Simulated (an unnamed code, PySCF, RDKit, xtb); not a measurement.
# Which structure has the formula CHSi3?, part 2 of 2

Only the formula CHSi3 is given (odd number of electrons). Aim: find the structure of lowest free energy at 298.15 K, then its properties.

xtb, the unnamed code and PySCF; isolated molecules. The steps go on from the part before.

## Step 11: c427a at CCSD(T)/def2-SVP

input.yaml

```yaml
crystal:
  periodic: [false, false, false]
  atoms:
    - symbol: C
      position_ang: [-1.861207, -0.044497, 1.827679]
    - symbol: Si
      position_ang: [-0.449322, 0.406264, 2.956218]
    - symbol: Si
      position_ang: [-0.432607, -0.827511, 0.950771]
    - symbol: Si
      position_ang: [-2.575635, -0.934424, 0.177985]
    - symbol: H
      position_ang: [-2.858454, 0.316997, 2.138300]
basis:
  gaussian:
    orbitals: def2-SVP
magnetization:
  spin_polarized: true
  initial_magnetization: 1
scf:
  omitted_lower_state_checks: [cluster_reference]
correlation:
  method: ccsd_t
  frozen_orbitals: {H: 0, Si: 5, C: 1}
```

The run is started by

```console
$ dft run input.yaml --threads 1 --pin off --max-ram 2610MiB --events-out events.jsonl --progress --plain --runs-dir runs
```

Output, cut to the lines that bear on the results:

```text
Warning: RAYON_NUM_THREADS=1 ignored (pool sized by the plan → 1); use --threads N
Functional definition: HF
  name "HF"
[...]
697 factors; integrals over basis functions are off by at most 9.3e-4 eV
[...]
mean field -24620.51558499 eV, -904.7872593636 hartree, gradient 2.4e-6 eV, S^2 0.900992; 8 other end points of the search recorded, 0 dependent functions left out
16 core orbitals not correlated: weight in the atoms' cores, before any rotation towards them, 1.000 or more for the frozen orbitals, at most 0.000 for the correlated occupied ones
reference -24620.51558499 eV, -904.7872593636 hartree; 9, 8 occupied and 48, 49 virtual orbitals, 697 factors
second order -10.22046575 eV of doubles, -0.00000000 eV of singles
cycle   1  -10.55694138 eV  change   -3.4e-1 eV  update   1.4e-1
[...]
cycle  15  -11.23657909 eV  change    1.9e-6 eV  update   1.4e-5
perturbative correction -0.71734604 eV, -0.0263619807 hartree
Total energy: -24632.46951012 eV, -905.2265580095 hartree
Checks for a lower state left out: cluster_reference
```

Run time: 10 s. Hardware: 1 thread of Arm Neoverse V1, shared host.

## Step 12: Free energies and the winner

Energies in kcal/mol from c132a; G adds the thermal terms to the CCSD(T)/def2-SVP + MP2/def2-TZVPP - MP2/def2-SVP energy.

```
label                  SMILES     spin  r2SCAN-D4/def2-SVP, relaxed  HF/def2-SVP  MP2/def2-SVP  CCSD(T)/def2-SVP + MP2/def2-TZVPP - MP2/def2-SVP     G  share at equilibrium     T1
c132a    [CH]1[Si][Si][Si]1 ‡  doublet                          0.0          0.0           0.0                                               0.0   0.0                99.8 %  0.034
c427a  [Si]1[CH]2[Si][Si]12 ‡  doublet                          4.4         13.2           7.9                                               4.8   3.8                 0.2 %  0.037
 c634      [Si]=C1[Si]=[SiH]1  doublet                         14.1         12.6          17.0                                              13.9  11.2               < 0.1 %  0.037
```

‡ marks the bonded skeleton alone, with all bonds drawn single: no Lewis structure was assigned that passes a check against the bond lengths.

Lowest found: c132a, `[CH]1[Si][Si][Si]1` ‡, a doublet of point group Cs. Bond lengths: C1–Si2 1.863 Å, Si2–Si3 2.325 Å, C1–Si4 1.863 Å, Si3–Si4 2.325 Å, C1–H5 1.106 Å. Angles: C1–Si2–Si3 58.1°, Si2–C1–Si4 122.9°, Si2–Si3–Si4 89.5°, C1–Si4–Si3 58.1°, Si2–C1–H5 117.8°, Si4–C1–H5 117.8°. A long bond or contact: C1–Si3 2.074 Å.

```xyz
5

C    -1.2469   -0.1269    1.8924
Si   -1.8989    1.3642    0.9847
Si   -3.1588   -0.5749    1.2241
Si   -1.2047   -1.8318    1.1415
H    -0.6572    0.0464    2.8114
```

‡ marks the bonded skeleton alone, with all bonds drawn single: no Lewis structure was assigned that passes a check against the bond lengths.

## Step 13: Density, orbitals and dipole (PBE0/def2-TZVPD)

input.yaml

```yaml
crystal:
  periodic: [false, false, false]
  atoms:
    - {symbol: C, position_ang: [-1.246924, -0.126912, 1.892423]}
    - {symbol: Si, position_ang: [-1.898928, 1.364155, 0.984687]}
    - {symbol: Si, position_ang: [-3.158765, -0.574929, 1.224117]}
    - {symbol: Si, position_ang: [-1.204730, -1.831763, 1.141487]}
    - {symbol: H, position_ang: [-0.657235, 0.046377, 2.811426]}
basis:
  gaussian:
    orbitals: def2-TZVPD
hamiltonian:
  xc: pbe0
magnetization:
  spin_polarized: true
  initial_magnetization: 1
output: {forces: true, orbitals: {seedname: orbitals}}
```

The run is started by

```console
$ dft run input.yaml --threads 1 --pin off --max-ram 2610MiB --events-out events.jsonl --progress --plain --runs-dir runs
```

Output, cut to the lines that bear on the results:

```text
Warning: RAYON_NUM_THREADS=1 ignored (pool sized by the plan → 1); use --threads N
Functional definition: PBE0
  name "PBE0"
[...]
1113 factors; their error is unknown
[...]
mean field -24672.45777306 eV, -906.6960995675 hartree, gradient 4.7e-5 eV, S^2 0.764859; 4 other end points of the search recorded, 0 dependent functions left out
[...]
reference -24672.45780272 eV, -906.6961006574 hartree; 25, 24 occupied and 150, 151 virtual orbitals, 1113 factors
Total energy: -24672.45780272 eV, -906.6961006574 hartree
Atom 0 at    -1.246924    -0.126912     1.892423 Å, force    -0.010837    -0.000101     0.037157 eV/Å
Atom 1 at    -1.898928     1.364155     0.984687 Å, force     0.056089    -0.407350     0.154863 eV/Å
Atom 2 at    -3.158765    -0.574929     1.224117 Å, force     0.280439     0.062003     0.023561 eV/Å
Atom 3 at    -1.204730    -1.831763     1.141487 Å, force    -0.120706     0.406409     0.114942 eV/Å
Atom 4 at    -0.657235     0.046377     2.811426 Å, force    -0.204984    -0.060960    -0.330522 eV/Å
Dipole moment:     0.046624     0.018756     0.175615 e Å
```

Wall time 21 s (1 thread of Arm Neoverse V1, shared host).

## Step 14: Frequencies after a tight-binding relaxation (GFN2-xTB)

start.xyz

```xyz
5
c132a
C     -1.246924    -0.126912     1.892423
Si    -1.898928     1.364155     0.984687
Si    -3.158765    -0.574929     1.224117
Si    -1.204730    -1.831763     1.141487
H     -0.657235     0.046377     2.811426
```

The run is started by

```console
$ xtb start.xyz --gfn 2 --ohess tight --uhf 1
```

Output, cut to the lines that bear on the results:

```text
* xtb version 6.7.1
[...]
          :  # basis functions                  35          :
[...]
          :  # electrons                        17          :
[...]
          :  Hamiltonian                  GFN2-xTB          :
[...]
          :  net charge                          0          :
          :  unpaired electrons                  1          :
[...]
   *** convergence criteria satisfied after 15 iterations ***
[...]
   *** GEOMETRY OPTIMIZATION CONVERGED AFTER 8 ITERATIONS ***
[...]
   *** convergence criteria satisfied after 3 iterations ***
[...]
         ::                     SUMMARY                     ::
         :::::::::::::::::::::::::::::::::::::::::::::::::::::
         :: total energy              -7.608468046891 Eh    ::
         :: gradient norm              0.000335372661 Eh/a0 ::
         :: HOMO-LUMO gap              1.221771727193 eV    ::
         ::.................................................::
         :: SCC energy                -7.674097759260 Eh    ::
         :: -> isotropic ES            0.012436821024 Eh    ::
         :: -> anisotropic ES         -0.008473591326 Eh    ::
         :: -> anisotropic XC         -0.022028459912 Eh    ::
         :: -> dispersion             -0.005457022191 Eh    ::
         :: repulsion energy           0.065629712369 Eh    ::
         :: add. restraining           0.000000000000 Eh    ::
         :: total charge              -0.000000000006 e     ::
         :::::::::::::::::::::::::::::::::::::::::::::::::::::
[...]
         9        1.0000           -0.2282298              -6.2105 (HOMO)
        10                         -0.1833305              -4.9887 (LUMO)
[...]
     #   Z          covCN         q      C6AA      α(0)
     1   6          3.090    -0.353    37.983    10.102
     2  14          1.906     0.152   196.135    29.765
     3  14          2.295     0.138   194.707    30.105
     4  14          1.906     0.152   196.135    29.765
     5   1          0.924    -0.089     5.175     3.558
[...]
          | TOTAL ENERGY               -7.608468046880 Eh   |
          | TOTAL ENTHALPY             -7.586188449524 Eh   |
          | TOTAL FREE ENERGY          -7.621084729265 Eh   |
          | GRADIENT NORM               0.000335394588 Eh/α |
[...]
```

## Step 15: Electronic excitations (TD-PBE0/def2-SVPD)

Edit start.xyz of step 14 so:

```diff
@@ -1,3 +1,3 @@
 5
-c132a
+
 C     -1.246924    -0.126912     1.892423
```

input.py

```python
# [Si]1[C@@H]2[Si]=[Si]12
from pyscf import gto, dft, tdscf

mol = gto.M(
    atom='start.xyz',
    max_memory=1860,
    basis='def2-svpd',
    spin=1,
    verbose=3,
    charge=0,
)

calc0 = dft.UKS(mol)
calc0.xc = 'pbe0'
calc0 = calc0.density_fit(auxbasis='def2-universal-jkfit')
calc0.max_cycle = 100
calc0.grids.level = 2
calc0.kernel()
if not calc0.converged:
    calc0 = calc0.newton().run(calc0.mo_coeff, calc0.mo_occ)

e_final = calc0.e_tot
print('E = %.10f Eh' % e_final)

td = tdscf.TDA(calc0)
td.nstates = 5
td.kernel()
td.analyze()
roots = td.e * 27.211386
osc = td.oscillator_strength()
print('state   eV      nm      f')
for i, (w, f) in enumerate(zip(roots, osc), 1):
    print('%3d %9.4f %8.1f %9.5f' % (i, w, 1239.842 / w, f))
```

The run is started by

```console
$ OMP_NUM_THREADS=1 python input.py
```

Output:

```text
WARN: HOMO -0.187448668940972 >= LUMO -0.187448668940972

converged SCF energy = -906.361248084357  <S^2> = 0.76184523  2S+1 = 2.0118104
E = -906.3612480844 Eh
Excitation energies (eV)
[1.22005422 1.82616829 1.96310514 2.22478366 2.40496906]

** Excitation energies and oscillator strengths **
state   eV      nm      f
  1    1.2201   1016.2   0.00038
  2    1.8262    678.9   0.00002
  3    1.9631    631.6   0.00585
  4    2.2248    557.3   0.00197
  5    2.4050    515.5   0.00003
```

The roots found:

```
excited state  energy (eV)  strength
            1        1.220    0.0004
            2        1.826    0.0000
            3        1.963    0.0059
            4        2.225    0.0020
            5        2.405    0.0000
```

## Step 16: The cation at the same geometry (PBE0/def2-TZVPD)

input.yaml

```yaml
basis:
  gaussian: {orbitals: def2-TZVPD}
crystal:
  periodic: [false, false, false]
  atoms:
    - {symbol: C, position_ang: [-1.246924, -0.126912, 1.892423]}
    - {symbol: Si, position_ang: [-1.898928, 1.364155, 0.984687]}
    - {symbol: Si, position_ang: [-3.158765, -0.574929, 1.224117]}
    - {symbol: Si, position_ang: [-1.204730, -1.831763, 1.141487]}
    - {symbol: H, position_ang: [-0.657235, 0.046377, 2.811426]}
total_charge: 1
hamiltonian: {xc: pbe0}
```

The run is started by

```console
$ dft run input.yaml --threads 1 --pin off --max-ram 2610MiB --events-out events.jsonl --progress --plain --runs-dir runs
```

Output:

```text
Warning: RAYON_NUM_THREADS=1 ignored (pool sized by the plan → 1); use --threads N
[... 2 set-up lines as earlier in the session ...]
  parameter a = 0.25
  parameter kappa = 0.804
  parameter beta = 0.06672455060314922
  exchange = (1 - a)*pbe_x(kappa = kappa, mu = beta*pi^2/3) + a*exact_x
  correlation = pbe_c(beta = beta)
1113 factors; their error is unknown
mean field evaluation 1: about -24642.6301 eV, gradient 9.4e1 eV
mean field evaluation 2: about -24553.0518 eV, gradient 1.5e2 eV
mean field evaluation 4: about -24662.0400 eV, gradient 2.7e1 eV
mean field evaluation 8: about -24664.5635 eV, gradient 1.7e-1 eV
mean field evaluation 16: about -24664.5796 eV, gradient 3.8e-4 eV
mean field -24664.57960533 eV, -906.4065822433 hartree, gradient 4.9e-5 eV, S^2 0.000000; 0 other end points of the search recorded, 0 dependent functions left out
reference -24664.57963398 eV, -906.4065832963 hartree; 24, 24 occupied and 151, 151 virtual orbitals, 1113 factors
Total energy: -24664.57963398 eV, -906.4065832963 hartree
```

It took 6.3 s on 1 thread of Arm Neoverse V1, shared host.

Difference from the parent: 7.88 eV. Only this spin of the product was run; a higher spin can lie lower.

## Step 17: The anion at the same geometry (PBE0/def2-TZVPD)

Edit input.yaml of step 16 so:

```diff
@@ -1,3 +1 @@
-basis:
-  gaussian: {orbitals: def2-TZVPD}
 crystal:
@@ -10,3 +8,12 @@
     - {symbol: H, position_ang: [-0.657235, 0.046377, 2.811426]}
-total_charge: 1
-hamiltonian: {xc: pbe0}
+basis:
+  gaussian:
+    orbitals: def2-TZVPD
+total_charge: -1
+magnetization:
+  spin_polarized: false
+  initial_magnetization: 0
+hamiltonian:
+  xc: pbe0
+scf:
+  lower_state_search: "off"
```

The run is started by

```console
$ dft run input.yaml --threads 1 --pin off --max-ram 2610MiB --events-out events.jsonl --progress --plain --runs-dir runs
```

Output, cut to the lines that bear on the results:

```text
Warning: RAYON_NUM_THREADS=1 ignored (pool sized by the plan → 1); use --threads N
[... 2 set-up lines as earlier in the session ...]
[...]
1113 factors; their error is unknown
[...]
mean field -24674.32071873 eV, -906.7645615580 hartree, gradient 7.9e-6 eV, S^2 0.000000; 0 other end points of the search recorded, 0 dependent functions left out
reference -24674.32074837 eV, -906.7645626473 hartree; 25, 25 occupied and 150, 150 virtual orbitals, 1113 factors
Total energy: -24674.32074837 eV, -906.7645626473 hartree
Checks for a lower state left out: stability, starts, cluster_reference, orbital_swaps, neighbouring_geometries, increment
```

It took 3.9 s on 1 thread of Arm Neoverse V1, shared host.

Parent less the species with the added electron: 1.86 eV.

## Step 18: The quartet at the same geometry (PBE0/def2-TZVPD)

Edit input.yaml of step 17 so:

```diff
@@ -11,9 +11,6 @@
     orbitals: def2-TZVPD
-total_charge: -1
 magnetization:
-  spin_polarized: false
-  initial_magnetization: 0
+  spin_polarized: true
+  initial_magnetization: 3
 hamiltonian:
-  xc: pbe0
-scf:
-  lower_state_search: "off"
+  xc: {name: PBE0}
```

The run is started by

```console
$ dft run input.yaml --threads 1 --pin off --max-ram 2610MiB --events-out events.jsonl --progress --plain --runs-dir runs
```

Output, cut to the lines that bear on the results:

```text
Warning: RAYON_NUM_THREADS=1 ignored (pool sized by the plan → 1); use --threads N
[... 7 set-up lines as earlier in the session ...]
1113 factors; their error is unknown
mean field evaluation 1: about -24659.4731 eV, gradient 4.7e1 eV
mean field evaluation 2: about -24610.4945 eV, gradient 8.6e1 eV
mean field evaluation 4: about -24669.4910 eV, gradient 1.3e1 eV
mean field evaluation 8: about -24670.7552 eV, gradient 1.2e-1 eV
mean field evaluation 16: about -24670.7725 eV, gradient 5.5e-3 eV
mean field evaluation 32: about -24670.7609 eV, gradient 7.1e-1 eV
mean field -24670.77251933 eV, -906.6341676351 hartree, gradient 1.9e-5 eV, S^2 3.791434; 6 other end points of the search recorded, 0 dependent functions left out
reference -24670.77255147 eV, -906.6341688163 hartree; 26, 23 occupied and 149, 152 virtual orbitals, 1113 factors
Total energy: -24670.77255147 eV, -906.6341688163 hartree
```

It took 26 s on 1 thread of Arm Neoverse V1, shared host.

It lies 1.69 eV above the doublet.

## Step 19: Stability of the SCF solution (PBE0/def2-SVP)

calc.py

```python
from pyscf import gto, dft

molecule = gto.M(
    atom='''
C       -1.246924      -0.126912       1.892423
Si      -1.898928       1.364155       0.984687
Si      -3.158765      -0.574929       1.224117
Si      -1.204730      -1.831763       1.141487
H       -0.657235       0.046377       2.811426
''',
    max_memory=1860,
    spin=1,
    basis='def2-svp',
    charge=0,
    verbose=3,
)

mf = dft.UKS(molecule, xc='pbe0')
mf = mf.density_fit(auxbasis='def2-universal-jkfit')
mf.grids.level = 3
mf.max_cycle = 100
mf.kernel()
if not mf.converged:
    mf = mf.newton().run(mf.mo_coeff, mf.mo_occ)

etot = mf.e_tot
print('E = %.10f Eh' % etot)
mo_i, mo_e, stable_i, stable_e = mf.stability(internal=True, external=True, return_status=True)
print('stable: internal', stable_i, 'external', stable_e)
```

The run is started by

```console
$ OMP_NUM_THREADS=1 python calc.py
```

Output:

```text
WARN: HOMO -0.187014164122058 >= LUMO -0.187014164122057

converged SCF energy = -906.354199399889  <S^2> = 0.76069653  2S+1 = 2.0106681
E = -906.3541993999 Eh
<class 'pyscf.df.df_jk.DFUKS'> wavefunction is stable in the internal stability analysis
<class 'pyscf.df.df_jk.DFUKS'> wavefunction is stable in the real -> complex stability analysis
<class 'pyscf.df.df_jk.DFUKS'> wavefunction has an UHF/UKS -> GHF/GKS instability
stable: internal True external False
```

The stability test raises a flag; for an open shell a flag towards a general spinor solution can be the free rotation of the spin.

## Step 20: Summary of results

What follows sums up all 2 parts.

| quantity | value |
| --- | --- |
| lowest structure found | [CH]1[Si][Si][Si]1 ‡, doublet, Cs |
| next finalist | [Si]1[CH]2[Si][Si]12 ‡, doublet, 3.8 kcal/mol higher in G |
| share at equilibrium, among the finalists | 99.8 % |
| funnel | 34 starts, 12 minima at GFN2-xTB, 8 screening runs, 4 relaxed, 3 ranked |
| harmonic wavenumbers, lowest and highest (r2SCAN-D4/def2-SVP) | 209 and 3070 cm⁻¹ |
| rotational constants, same geometry | 0.2418, 0.1057, 0.07981 cm⁻¹ |
| dipole moment (PBE0/def2-TZVPD) | 0.88 D |
| HOMO energy (highest over α and β) (PBE0/def2-TZVPD) | -6.06 eV |
| LUMO energy (lowest over α and β) (PBE0/def2-TZVPD) | -3.44 eV |
| lowest excitation (TD-PBE0/def2-SVPD) | 1.22 eV (f = 0.000) |
| vertical ionisation energy (to the singlet cation) | 7.88 eV |
| vertical electron affinity | 1.86 eV |
| vertical quartet less doublet | +1.69 eV |

What this shows: `[CH]1[Si][Si][Si]1` ‡ comes out lowest. The margin of 3.8 kcal/mol over the next finalist is beyond the usual error of the last level; it says nothing of structures that weren't ranked. r2SCAN-D4/def2-SVP, relaxed, HF/def2-SVP and MP2/def2-SVP already put its bonding pattern lowest among the structures in one piece. The stability test raises a flag; for an open shell a flag towards a general spinor solution can be the free rotation of the spin. The search is not exhaustive (a finite list of starts, one conformer a finalist), so a lower isomer can't be ruled out.

‡ marks the bonded skeleton alone, with all bonds drawn single: no Lewis structure was assigned that passes a check against the bond lengths.
